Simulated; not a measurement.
# InPH4O (SMILES O[PH][InH2]): PBE/def2-SVPD (core potential)

What is the vertical ionisation energy of InPH4O at PBE/def2-SVPD (core potential)? 

The results are computed with an electronic-structure code.

53 further runs of the same task are left out: 53 set aside as unsound or not needed. Runs told in other sessions of the task aren't counted.

## (1) The structure to begin with

InPH4O: 7 atoms, total charge 0, spin state singlet. SMILES: `O[PH][InH2]`. The coordinates come from a PBE0-D4/def2-TZVP relaxation. This is one conformer, not always the lowest.

Bond lengths: O1–P2 1.670 Å, P2–In3 2.503 Å, O1–H4 0.960 Å, P2–H5 1.430 Å, In3–H6 1.723 Å, In3–H7 1.728 Å. Angles: O1–P2–In3 100.9°, O1–P2–H5 100.1°, In3–P2–H5 92.3°, P2–O1–H4 109.0°, P2–In3–H6 120.5°, P2–In3–H7 117.4°, H6–In3–H7 122.0°.

## (2) The energy at PBE/def2-SVPD (core potential)

in.yaml

```yaml
crystal:
  periodic: [false, false, false]
  atoms:
    - {symbol: O, position_ang: [-1.844500, 0.146900, 0.079200]}
    - {symbol: P, position_ang: [-0.622800, -0.370000, -0.935500]}
    - {symbol: In, position_ang: [1.396900, 0.365900, 0.345900]}
    - {symbol: H, position_ang: [-2.634300, 0.311800, -0.441900]}
    - {symbol: H, position_ang: [-0.483700, -1.722100, -0.492200]}
    - {symbol: H, position_ang: [1.278200, 1.623200, 1.518000]}
    - {symbol: H, position_ang: [2.910100, -0.355700, -0.073500]}
basis:
  gaussian:
    orbitals: def2-SVPD
accuracy: high
hamiltonian:
  xc: {name: PBE}
output: {orbitals: {seedname: orbitals}}
```

On the command line:

```sh
$ dft run in.yaml --threads 1 --pin off --max-ram 3480MiB --events-out events.jsonl --progress --plain --runs-dir runs
```

Output:

```text
Warning: RAYON_NUM_THREADS=1 ignored (pool sized by the plan → 1); use --threads N
Functional definition: PBE
  name "PBE"
  parameter kappa = 0.804
  parameter beta = 0.06672455060314922
  exchange = pbe_x(kappa = kappa, mu = beta*pi^2/3)
  correlation = pbe_c(beta = beta)
2372 factors; integrals over basis functions are off by at most 3.2e-9 eV
mean field evaluation 1: about -16557.3492 eV, gradient 5.6e1 eV
mean field evaluation 2: about -16466.9205 eV, gradient 1.7e2 eV
mean field evaluation 4: about -16562.6950 eV, gradient 1.2e1 eV
mean field evaluation 8: about -16563.3666 eV, gradient 4.1e-1 eV
mean field evaluation 16: about -16563.3671 eV, gradient 6.1e-5 eV
mean field -16563.36712812 eV, -608.6925149051 hartree, gradient 2.6e-8 eV, S^2 0.000000; 0 other end points of the search recorded, 0 dependent functions left out
reference -16563.36713278 eV, -608.6925150763 hartree; 24, 24 occupied and 87, 87 virtual orbitals, 2372 factors
Total energy: -16563.36713278 eV, -608.6925150763 hartree
```

Wall time 11 s (1 thread of Arm Neoverse V1, shared host); peak memory 0.33 GiB.

## (3) The doublet cation, same level

run.yaml

```yaml
crystal:
  periodic: [false, false, false]
  atoms:
    - symbol: O
      position_ang: [-1.844500, 0.146900, 0.079200]
    - symbol: P
      position_ang: [-0.622800, -0.370000, -0.935500]
    - symbol: In
      position_ang: [1.396900, 0.365900, 0.345900]
    - symbol: H
      position_ang: [-2.634300, 0.311800, -0.441900]
    - symbol: H
      position_ang: [-0.483700, -1.722100, -0.492200]
    - symbol: H
      position_ang: [1.278200, 1.623200, 1.518000]
    - symbol: H
      position_ang: [2.910100, -0.355700, -0.073500]
basis:
  gaussian:
    orbitals: def2-SVPD
total_charge: 1
magnetization:
  spin_polarized: true
  initial_magnetization: 1
hamiltonian:
  xc: {name: PBE}
accuracy: high
output: {orbitals: {seedname: orbitals}}
```

On the command line:

```sh
$ dft run run.yaml --threads 1 --pin off --max-ram 3480MiB --events-out events.jsonl --progress --plain --runs-dir runs
```

Output:

```text
Warning: RAYON_NUM_THREADS=1 ignored (pool sized by the plan → 1); use --threads N
Functional definition: PBE
  name "PBE"
  parameter kappa = 0.804
  parameter beta = 0.06672455060314922
  exchange = pbe_x(kappa = kappa, mu = beta*pi^2/3)
  correlation = pbe_c(beta = beta)
2372 factors; integrals over basis functions are off by at most 3.2e-9 eV
mean field evaluation 1: about -16534.7124 eV, gradient 6.7e1 eV
mean field evaluation 2: about -16246.5810 eV, gradient 1.7e2 eV
mean field evaluation 4: about -16544.6366 eV, gradient 3.1e1 eV
mean field evaluation 8: about -16554.9137 eV, gradient 1.1e0 eV
mean field evaluation 16: about -16554.9223 eV, gradient 2.4e-3 eV
mean field evaluation 32: about -16551.4705 eV, gradient 1.3e1 eV
mean field -16554.92230703 eV, -608.3821734539 hartree, gradient 4.3e-8 eV, S^2 0.753382; 4 other end points of the search recorded, 0 dependent functions left out
reference -16554.92231242 eV, -608.3821736521 hartree; 24, 23 occupied and 87, 88 virtual orbitals, 2372 factors
Total energy: -16554.92231242 eV, -608.3821736521 hartree
```

It took 20 s on 1 thread of Arm Neoverse V1, shared host; peak memory 0.41 GiB.

## (4) Results

Level: PBE/def2-SVPD (core potential).

| quantity | value |
| --- | --- |
| singlet InPH4O: total energy | -608.69252 Eh |
| singlet InPH4O: HOMO energy | -5.56 eV |
| singlet InPH4O: LUMO energy | -2.54 eV |
| singlet InPH4O: HOMO–LUMO gap | 3.03 eV |
| doublet cation: total energy | -608.38217 Eh |
| doublet cation: HOMO energy (highest over α and β) | -12.18 eV |
| doublet cation: LUMO energy (lowest over α and β) | -11.31 eV |
| doublet cation: ⟨S²⟩ | 0.753 |
| vertical ionisation energy (to the doublet cation) | 8.445 eV |

In words: The vertical ionisation energy comes to 8.44 eV (195 kcal/mol). The negative HOMO energy of the first species, 5.56 eV, lies 2.88 eV below that difference.
